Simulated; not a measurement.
# InSb: how the settings move a single-point run

Question: which choices in the input matter for InSb? The cell is built on a prototype (wurtzite) and needn't be the phase found in nature.

Program: an electronic-structure code. Level of theory: reference: DFT, PBE, plane waves, PAW. These are calculated values, not measurements.

1 further run of the same task is left out (for a known fault of the program).

### 1 Starting point

The structure is hexagonal, space group P6_3mc (No. 186). Conventional cell: a = 4.625 Å, b = 4.625 Å, c = 7.610 Å, α = 90.00°, β = 90.00°, γ = 120.00°. Around In (site symmetry 3m) lie 4 Sb at 2.84 to 2.85 Å. Around Sb (site symmetry 3m) lie 4 In at 2.84 to 2.85 Å.

Coordinates:

```cif
data_structure
_symmetry_space_group_name_H-M 'P6_3mc'
_symmetry_Int_Tables_number 186
_cell_length_a 4.6247
_cell_length_b 4.6247
_cell_length_c 7.6101
_cell_angle_alpha 90.000
_cell_angle_beta 90.000
_cell_angle_gamma 120.000
_cell_volume 140.96
loop_
_atom_site_label
_atom_site_type_symbol
_atom_site_symmetry_multiplicity
_atom_site_Wyckoff_symbol
_atom_site_fract_x
_atom_site_fract_y
_atom_site_fract_z
_atom_site_occupancy
In1 In 2 b 0.33333 0.66667 0.00049 1
Sb1 Sb 2 b 0.33333 0.66667 0.37451 1
```

### 2 The reference run

input.yaml reads:

```yaml
crystal:
  lattice:
    - [4.6247156461, 0.0, 0.0]
    - [-2.312357823, 4.0051212348, 0.0]
    - [0.0, 0.0, 7.610069549]
  atoms:
    - { symbol: In, position: [0.3333333333, 0.6666666667, 0.0004896632] }
    - { symbol: In, position: [0.6666666667, 0.3333333333, 0.5004896632] }
    - { symbol: Sb, position: [0.3333333333, 0.6666666667, 0.3745103368] }
    - { symbol: Sb, position: [0.6666666667, 0.3333333333, 0.8745103368] }
kpoints:
  mp_grid: { grid: [6, 6, 2] }
hamiltonian:
  xc: pbe
scf:
  occupations: { method: fermi_dirac, width: 0.02 }
  n_extra_bands: 5
output:
  forces: true
  stress: true
  eigenvalues: true
```

Command:

```
> dft run input.yaml --threads 4 --pin off --max-ram 3686MiB --backend cpu --events-out ev --progress --plain --runs-dir out
```

The main lines of its log:

```text
[...]
Basis set: ecut = 420 eV, 2779 PW (Γ), exchange–correlation on 64×64×108 points (8 copies of the dense FFT grid, shifted against one another)
[...]
k-points: 14 of 72
[...]
SCF iter   1: F=—  HF=-24165.113376 eV  |F-HF|=—  |Δ(HF+E_count)|=         —  Δρ=1.64e-3  dr2=9.08e-3  ethr=1.77e-3  ⟨swp⟩=7.5  Hψ=2031  notcnv=0
preconditioner: auto → LDOS  [insulator: Δε(μ)=0.251 eV  Ē_g=12.942 eV  σ=0.020 eV  W_gap=0.50  n_scr=34 (ndim 8)  ℏωp=18.8 eV  f_vac=0.114  D(μ)=0.70/eV (n_scr^D=2)  ε∞_Penn≈3.1  β→1.0]
SCF iter   2: F=—  HF=-24165.109673 eV  |F-HF|=—  |Δ(HF+E_count)|=   3.70e-3  Δρ=1.38e-3  dr2=4.90e-3  ethr=1.62e-5  ⟨swp⟩=3.0  Hψ=938  notcnv=0  defer=13
[...]
SCF iter   5: F=—  HF=-24165.107741 eV  |F-HF|=—  |Δ(HF+E_count)|=   3.29e-6  Δρ=1.26e-5  dr2=2.84e-7  ethr=3.19e-9  ⟨swp⟩=2.0  Hψ=702  notcnv=0  defer=13
SCF iter   6: F=-24165.107741 eV  HF=-24165.107741 eV  |F-HF|=1.97e-9  |Δ(HF+E_count)|=   5.00e-8  Δρ=2.59e-6  dr2=9.41e-9  ethr=1.79e-10  ⟨swp⟩=9.6  Hψ=2005  notcnv=0
[...]
SCF converged after 6 iterations
Free energy (F): -24165.107741 eV
[...]
E sigma→0 (E₀):  -24165.107349 eV
[...]
Fermi energy:    6.996065 eV
[...]
  P = ⅓ Tr σ = 1.4948 GPa (14.948 kbar)
[...]
```

It took 2.9 s on 4 threads of Arm Neoverse N1, shared host; peak memory 0.41 GiB.

### 3 Variant: mp_grid.grid [4, 4, 4]

Changes to input.yaml since step 2:

```diff
@@ -11,3 +11,3 @@
 kpoints:
-  mp_grid: { grid: [6, 6, 2] }
+  mp_grid: { grid: [4, 4, 4] }
 hamiltonian:
```

Command:

```
> dft run input.yaml --threads 4 --pin off --max-ram 3686MiB --backend cpu --events-out ev --progress --plain --runs-dir out
```

The program printed, shortened:

```text
Warning: RAYON_NUM_THREADS=4 ignored (pool sized by the plan → 4); use --threads N
scf.n_extra_bands = 5 over 28 filled bands (N_el = 56.0): the run solves 33 bands
[...]
Pseudopotentials: kind: paw
Pseudopotential: In, paw, valence charge 13, recommended cutoff 420 eV (normal), In.paw
Pseudopotential: Sb, paw, valence charge 15, recommended cutoff 420 eV (normal), Sb.paw
Functional definition: PBE
[...]
Crystal: 4 atoms, lattice volume = 140.958 Å³
Basis set: ecut = 420 eV, 2779 PW (Γ), exchange–correlation on 64×64×108 points (8 copies of the dense FFT grid, shifted against one another)
Bands: 33, of which v1, the nominal top of the filled ones, is band 28 counted from 1 (27 counted from 0)
Symmetry: 12 space group operations
Space group: P63mc (ITA 186), of the structure as read, at distance tolerance 5.2e-5 Å
k-points: 12 of 64 (time reversal used)
[...]
SCF iter   1: F=—  HF=-24164.975912 eV  |F-HF|=—  |Δ(HF+E_count)|=         —  Δρ=1.38e-3  dr2=4.67e-3  ethr=1.77e-3  ⟨swp⟩=7.5  Hψ=1726  notcnv=0
[...]
SCF iter   6: F=-24164.971173 eV  HF=-24164.971173 eV  |F-HF|=1.25e-8  |Δ(HF+E_count)|=   2.26e-7  Δρ=3.21e-6  dr2=1.69e-8  ethr=1.79e-10  ⟨swp⟩=9.1  Hψ=1728  notcnv=0
[...]
SCF converged after 6 iterations
Free energy (F): -24164.971173 eV
[...]
E sigma→0 (E₀):  -24164.970734 eV
Entropy (-TS):   -0.000879 eV (-0.220 meV/atom)
Fermi energy:    7.018088 eV
[...]
--- Forces (eV/Å), atoms counted from 1 ---
  atom   1  In    -0.00000000    -0.00000000     0.03353757
  atom   2  In     0.00000000     0.00000000     0.03353757
  atom   3  Sb     0.00000000    -0.00000000    -0.03355396
  atom   4  Sb    -0.00000000     0.00000000    -0.03355396
[...]
--- Stress (GPa, compression-positive) ---
        1.860337      -0.000000       0.000000
        0.000000       1.860337       0.000000
        0.000000       0.000000       1.322687
  P = ⅓ Tr σ = 1.6811 GPa (16.811 kbar)
--- Band table (eV; the first three rows and the last of 12) ---
[...]
```

Wall time 2.7 s (4 threads of Arm Neoverse N1, shared host); peak memory 0.42 GiB.

Changing the k-point mesh moves the energy by +34.1 meV/atom. Sampling errors of the energy have no fixed sign.

### 4 Changed: preconditioner none

Changes to input.yaml since step 2:

```diff
@@ -17,2 +17,3 @@
   n_extra_bands: 5
+  mixing: { preconditioner: none }
 output:
```

Command:

```
> dft run input.yaml --threads 4 --pin off --max-ram 3686MiB --backend cpu --events-out ev --progress --plain --runs-dir out
```

The program printed, shortened:

```text
Warning: RAYON_NUM_THREADS=4 ignored (pool sized by the plan → 4); use --threads N
scf.n_extra_bands = 5 over 28 filled bands (N_el = 56.0): the run solves 33 bands
[...]
[... 4 set-up lines as earlier in the session ...]
[...]
Crystal: 4 atoms, lattice volume = 140.958 Å³
Basis set: ecut = 420 eV, 2779 PW (Γ), exchange–correlation on 64×64×108 points (8 copies of the dense FFT grid, shifted against one another)
Bands: 33, of which v1, the nominal top of the filled ones, is band 28 counted from 1 (27 counted from 0)
[... 2 set-up lines as earlier in the session ...]
k-points: 14 of 72
[...]
SCF iter   1: F=—  HF=-24165.113376 eV  |F-HF|=—  |Δ(HF+E_count)|=         —  Δρ=1.64e-3  dr2=9.08e-3  ethr=1.77e-3  ⟨swp⟩=7.5  Hψ=2031  notcnv=0
[...]
SCF iter   6: F=-24165.107741 eV  HF=-24165.107741 eV  |F-HF|=4.16e-8  |Δ(HF+E_count)|=   1.71e-6  Δρ=5.29e-6  dr2=3.38e-8  ethr=1.79e-10  ⟨swp⟩=8.4  Hψ=2259  notcnv=0
[...]
SCF converged after 6 iterations
Free energy (F): -24165.107741 eV
[...]
E sigma→0 (E₀):  -24165.107349 eV
Entropy (-TS):   -0.000784 eV (-0.196 meV/atom)
Fermi energy:    6.996090 eV
[...]
--- Forces (eV/Å), atoms counted from 1 ---
  atom   1  In    -0.00000000    -0.00000000     0.03054013
  atom   2  In     0.00000000     0.00000000     0.03054013
  atom   3  Sb    -0.00000000    -0.00000000    -0.03054189
  atom   4  Sb     0.00000000     0.00000000    -0.03054189
[...]
--- Stress (GPa, compression-positive) ---
        1.553929      -0.000000      -0.000000
       -0.000000       1.553929       0.000000
        0.000000       0.000000       1.376214
  P = ⅓ Tr σ = 1.4947 GPa (14.947 kbar)
--- Band table (eV; the first three rows and the last of 14) ---
[...]
```

Run time: 3 s. Hardware: 4 threads of Arm Neoverse N1, shared host; peak memory 0.41 GiB.

Energy and cycle count are those of the reference, so the change (mixing) left the result and the number of cycles as they were.

### 5 Variant: occupations.method methfessel_paxton, occupations.width 0.5

Changes to input.yaml since step 2:

```diff
@@ -15,3 +15,3 @@
 scf:
-  occupations: { method: fermi_dirac, width: 0.02 }
+  occupations: { method: methfessel_paxton, width: 0.5 }
   n_extra_bands: 5
```

Command:

```
> dft run input.yaml --threads 4 --pin off --max-ram 3686MiB --backend cpu --events-out ev --progress --plain --runs-dir out
```

The program printed, shortened:

```text
Warning: RAYON_NUM_THREADS=4 ignored (pool sized by the plan → 4); use --threads N
scf.n_extra_bands = 5 over 28 filled bands (N_el = 56.0): the run solves 33 bands
[...]
[... 4 set-up lines as earlier in the session ...]
[...]
Crystal: 4 atoms, lattice volume = 140.958 Å³
Basis set: ecut = 420 eV, 2779 PW (Γ), exchange–correlation on 64×64×108 points (8 copies of the dense FFT grid, shifted against one another)
Bands: 33, of which v1, the nominal top of the filled ones, is band 28 counted from 1 (27 counted from 0)
[... 2 set-up lines as earlier in the session ...]
k-points: 14 of 72
[...]
Free energy (F): -24165.103268 eV
[...]
E sigma→0 (E₀):  -24165.107586 eV
Entropy (-TS):   0.017274 eV (4.319 meV/atom)
Fermi energy:    7.017499 eV
Step filling:    the computed levels leave a gap of 0.0000 eV = 0.0 smearing widths at the electron count; against every level under it full and every level over it empty, smearing changes F+E_penalty+E_count by +3.703 meV and its σ→0 estimate by -0.616 meV
[...]
--- Forces (eV/Å), atoms counted from 1 ---
  atom   1  In    -0.00000000    -0.00000000     0.02295845
  atom   2  In     0.00000000     0.00000000     0.02295845
  atom   3  Sb    -0.00000000    -0.00000000    -0.02295458
  atom   4  Sb     0.00000000     0.00000000    -0.02295458
[...]
--- Stress (GPa, compression-positive) ---
        1.556490      -0.000000      -0.000000
        0.000000       1.556490       0.000000
        0.000000       0.000000       1.311755
  P = ⅓ Tr σ = 1.4749 GPa (14.749 kbar)
--- Band table (eV; the first three rows and the last of 14) ---
[...]
```

Wall time 3.4 s (4 threads of Arm Neoverse N1, shared host); peak memory 0.41 GiB.

Changing the smearing hardly moves the energy: -0.1 meV/atom. Cost: 8 SCF cycles against 6.

### 6 Variant: preconditioner kerker

Changes to input.yaml since step 2:

```diff
@@ -17,2 +17,3 @@
   n_extra_bands: 5
+  mixing: { preconditioner: kerker }
 output:
```

Command:

```
> dft run input.yaml --threads 4 --pin off --max-ram 3686MiB --backend cpu --events-out ev --progress --plain --runs-dir out
```

The program printed, shortened:

```text
Warning: RAYON_NUM_THREADS=4 ignored (pool sized by the plan → 4); use --threads N
scf.n_extra_bands = 5 over 28 filled bands (N_el = 56.0): the run solves 33 bands
[...]
[... 4 set-up lines as earlier in the session ...]
[...]
Crystal: 4 atoms, lattice volume = 140.958 Å³
Basis set: ecut = 420 eV, 2779 PW (Γ), exchange–correlation on 64×64×108 points (8 copies of the dense FFT grid, shifted against one another)
Bands: 33, of which v1, the nominal top of the filled ones, is band 28 counted from 1 (27 counted from 0)
[... 2 set-up lines as earlier in the session ...]
k-points: 14 of 72
[...]
SCF iter   1: F=—  HF=-24165.113376 eV  |F-HF|=—  |Δ(HF+E_count)|=         —  Δρ=1.64e-3  dr2=9.08e-3  ethr=1.77e-3  ⟨swp⟩=7.5  Hψ=2031  notcnv=0
[...]
SCF iter   8: F=-24165.107741 eV  HF=-24165.107741 eV  |F-HF|=4.67e-8  |Δ(HF+E_count)|=   3.89e-7  Δρ=2.70e-6  dr2=1.94e-8  ethr=1.79e-10  ⟨swp⟩=9.6  Hψ=1997  notcnv=0
[...]
SCF converged after 8 iterations
Free energy (F): -24165.107741 eV
[...]
E sigma→0 (E₀):  -24165.107349 eV
Entropy (-TS):   -0.000784 eV (-0.196 meV/atom)
Fermi energy:    6.996092 eV
[...]
--- Forces (eV/Å), atoms counted from 1 ---
  atom   1  In     0.00000000    -0.00000000     0.03055456
  atom   2  In     0.00000000     0.00000000     0.03055456
  atom   3  Sb     0.00000000    -0.00000000    -0.03054186
  atom   4  Sb    -0.00000000     0.00000000    -0.03054186
[...]
--- Stress (GPa, compression-positive) ---
        1.553993      -0.000000      -0.000000
        0.000000       1.553993       0.000000
        0.000000       0.000000       1.376225
  P = ⅓ Tr σ = 1.4947 GPa (14.947 kbar)
--- Band table (eV; the first three rows and the last of 14) ---
[...]
```

Run time: 3.4 s. Hardware: 4 threads of Arm Neoverse N1, shared host; peak memory 0.41 GiB.

With the changed mixing the energy agrees within 0.5 meV/atom. Cost: 8 SCF cycles against 6.

### 7 Changing settings: dispersion d4

Changes to input.yaml since step 2:

```diff
@@ -14,2 +14,3 @@
   xc: pbe
+  dispersion: d4
 scf:
```

Command:

```
> dft run input.yaml --threads 4 --pin off --max-ram 3686MiB --backend cpu --events-out ev --progress --plain --runs-dir out
```

The program printed, shortened:

```text
Warning: RAYON_NUM_THREADS=4 ignored (pool sized by the plan → 4); use --threads N
scf.n_extra_bands = 5 over 28 filled bands (N_el = 56.0): the run solves 33 bands
[...]
[... 4 set-up lines as earlier in the session ...]
[...]
Crystal: 4 atoms, lattice volume = 140.958 Å³
Basis set: ecut = 420 eV, 2779 PW (Γ), exchange–correlation on 64×64×108 points (8 copies of the dense FFT grid, shifted against one another)
Bands: 33, of which v1, the nominal top of the filled ones, is band 28 counted from 1 (27 counted from 0)
[... 2 set-up lines as earlier in the session ...]
k-points: 14 of 72
[...]
SCF iter   1: F=—  HF=-24166.494967 eV  |F-HF|=—  |Δ(HF+E_count)|=         —  Δρ=1.64e-3  dr2=9.08e-3  ethr=1.77e-3  ⟨swp⟩=7.5  Hψ=2031  notcnv=0
[...]
SCF iter   6: F=-24166.489333 eV  HF=-24166.489333 eV  |F-HF|=1.98e-9  |Δ(HF+E_count)|=   5.00e-8  Δρ=2.59e-6  dr2=9.41e-9  ethr=1.79e-10  ⟨swp⟩=9.6  Hψ=2005  notcnv=0
[...]
SCF converged after 6 iterations
Free energy (F): -24166.489333 eV
[...]
E sigma→0 (E₀):  -24166.488941 eV
Entropy (-TS):   -0.000784 eV (-0.196 meV/atom)
Fermi energy:    6.996065 eV
[...]
--- Forces (eV/Å), atoms counted from 1 ---
  atom   1  In     0.00000000    -0.00000000     0.03388027
  atom   2  In    -0.00000000     0.00000000     0.03388027
  atom   3  Sb    -0.00000000    -0.00000000    -0.03389435
  atom   4  Sb     0.00000000     0.00000000    -0.03389435
[...]
--- Stress (GPa, compression-positive) ---
       -0.201749       0.000000       0.000000
        0.000000      -0.201749       0.000000
        0.000000       0.000000      -0.356916
  P = ⅓ Tr σ = -0.2535 GPa (-2.535 kbar)
--- Band table (eV; the first three rows and the last of 14) ---
[...]
```

It took 3 s on 4 threads of Arm Neoverse N1, shared host; peak memory 0.41 GiB.

The energy moves by -345.4 meV/atom, nearly all of it the dispersion term itself (-345.4 meV/atom); that offset belongs to the model and is no gain or loss of stability; the pressure goes from 1.5 to -0.3 GPa.

### 8 Changed: occupations.method cold, occupations.width 0.5

Changes to input.yaml since step 2:

```diff
@@ -15,3 +15,3 @@
 scf:
-  occupations: { method: fermi_dirac, width: 0.02 }
+  occupations: { method: cold, width: 0.5 }
   n_extra_bands: 5
```

Command:

```
> dft run input.yaml --threads 4 --pin off --max-ram 3686MiB --backend cpu --events-out ev --progress --plain --runs-dir out
```

The program printed, shortened:

```text
Warning: RAYON_NUM_THREADS=4 ignored (pool sized by the plan → 4); use --threads N
scf.n_extra_bands = 5 over 28 filled bands (N_el = 56.0): the run solves 33 bands
[...]
[... 4 set-up lines as earlier in the session ...]
[...]
Crystal: 4 atoms, lattice volume = 140.958 Å³
Basis set: ecut = 420 eV, 2779 PW (Γ), exchange–correlation on 64×64×108 points (8 copies of the dense FFT grid, shifted against one another)
Bands: 33, of which v1, the nominal top of the filled ones, is band 28 counted from 1 (27 counted from 0)
[... 2 set-up lines as earlier in the session ...]
k-points: 14 of 72
[...]
Free energy (F): -24165.085487 eV
[...]
E sigma→0 (E₀):  -24165.108027 eV
Entropy (-TS):   0.067622 eV (16.905 meV/atom)
Fermi energy:    6.947994 eV
Step filling:    the computed levels leave a gap of 0.0000 eV = 0.0 smearing widths at the electron count; against every level under it full and every level over it empty, smearing changes F+E_penalty+E_count by +21.506 meV and its σ→0 estimate by -1.035 meV
[...]
--- Forces (eV/Å), atoms counted from 1 ---
  atom   1  In    -0.00000000    -0.00000000     0.01607052
  atom   2  In     0.00000000     0.00000000     0.01607052
  atom   3  Sb    -0.00000000    -0.00000000    -0.01606514
  atom   4  Sb     0.00000000     0.00000000    -0.01606514
[...]
--- Stress (GPa, compression-positive) ---
        1.493127      -0.000000      -0.000000
        0.000000       1.493127       0.000000
        0.000000       0.000000       1.190165
  P = ⅓ Tr σ = 1.3921 GPa (13.921 kbar)
--- Band table (eV; the first three rows and the last of 14) ---
[...]
```

It took 3.4 s on 4 threads of Arm Neoverse N1, shared host; peak memory 0.42 GiB.

Changing the smearing hardly moves the energy: -0.2 meV/atom. Cost: 8 SCF cycles against 6.

### 9 All runs together

| run | ending | energy change | pressure (GPa) | gap (eV) | force (eV/Å) | cycles | time |
| --- | --- | --- | --- | --- | --- | --- | --- |
| reference | converged | 0 | 1.5 | 0.00 | 0.03 | 6 | 2.9 s |
| 1: mp_grid.grid [4, 4, 4] | converged | +34.1 meV/atom | 1.7 | 0.00 | 0.03 | 6 | 2.7 s |
| 2: preconditioner none | converged | 0.0 meV/atom | 1.5 | 0.00 | 0.03 | 6 | 3 s |
| 3: occupations.method methfessel_paxton, occupations.width 0.5 | converged | -0.1 meV/atom (σ→0) | 1.5 | 0.00 | 0.02 | 8 | 3.4 s |
| 4: preconditioner kerker | converged | 0.0 meV/atom | 1.5 | 0.00 | 0.03 | 8 | 3.4 s |
| 5: dispersion d4 | converged | -345.4 meV/atom (offset of the dispersion model) | -0.3 | 0.00 | 0.03 | 6 | 3 s |
| 6: occupations.method cold, occupations.width 0.5 | converged | -0.2 meV/atom (σ→0) | 1.4 | 0.00 | 0.02 | 8 | 3.4 s |

Residual by cycle in the longest SCF loop of each run; runs are numbered as in the table. The quantity is the density residual dr2, in eV.

| cycle | reference | run 1 | run 2 | run 3 | run 4 | run 5 | run 6 |
| --- | --- | --- | --- | --- | --- | --- | --- |
| 1 | 0.00908 | 0.00467 | 0.00908 | 0.00923 | 0.00908 | 0.00908 | 0.0103 |
| 2 | 0.0049 | 0.00322 | 7.9e-4 | 0.00425 | 0.00411 | 0.0049 | 0.00472 |
| 3 | 1.2e-4 | 4.8e-5 | 8.8e-5 | 4.2e-4 | 4.2e-4 | 1.2e-4 | 4.5e-4 |
| 4 | 1.8e-6 | 3.2e-6 | 2.4e-5 | 1.2e-4 | 1.2e-4 | 1.8e-6 | 1.3e-4 |
| 5 | 2.8e-7 | 2.7e-7 | 1.2e-6 | 3.2e-5 | 3.2e-5 | 2.8e-7 | 3.6e-5 |
| 6 | 9.4e-9 | 1.7e-8 | 3.4e-8 | 4.7e-6 | 4.2e-6 | 9.4e-9 | 4.9e-6 |
| 7 | - | - | - | 1.2e-7 | 1.4e-7 | - | 1.4e-7 |
| 8 | - | - | - | 2.3e-8 | 1.9e-8 | - | 2.2e-8 |

Semilocal functionals close small gaps, so the missing gap need not be the real solid's.
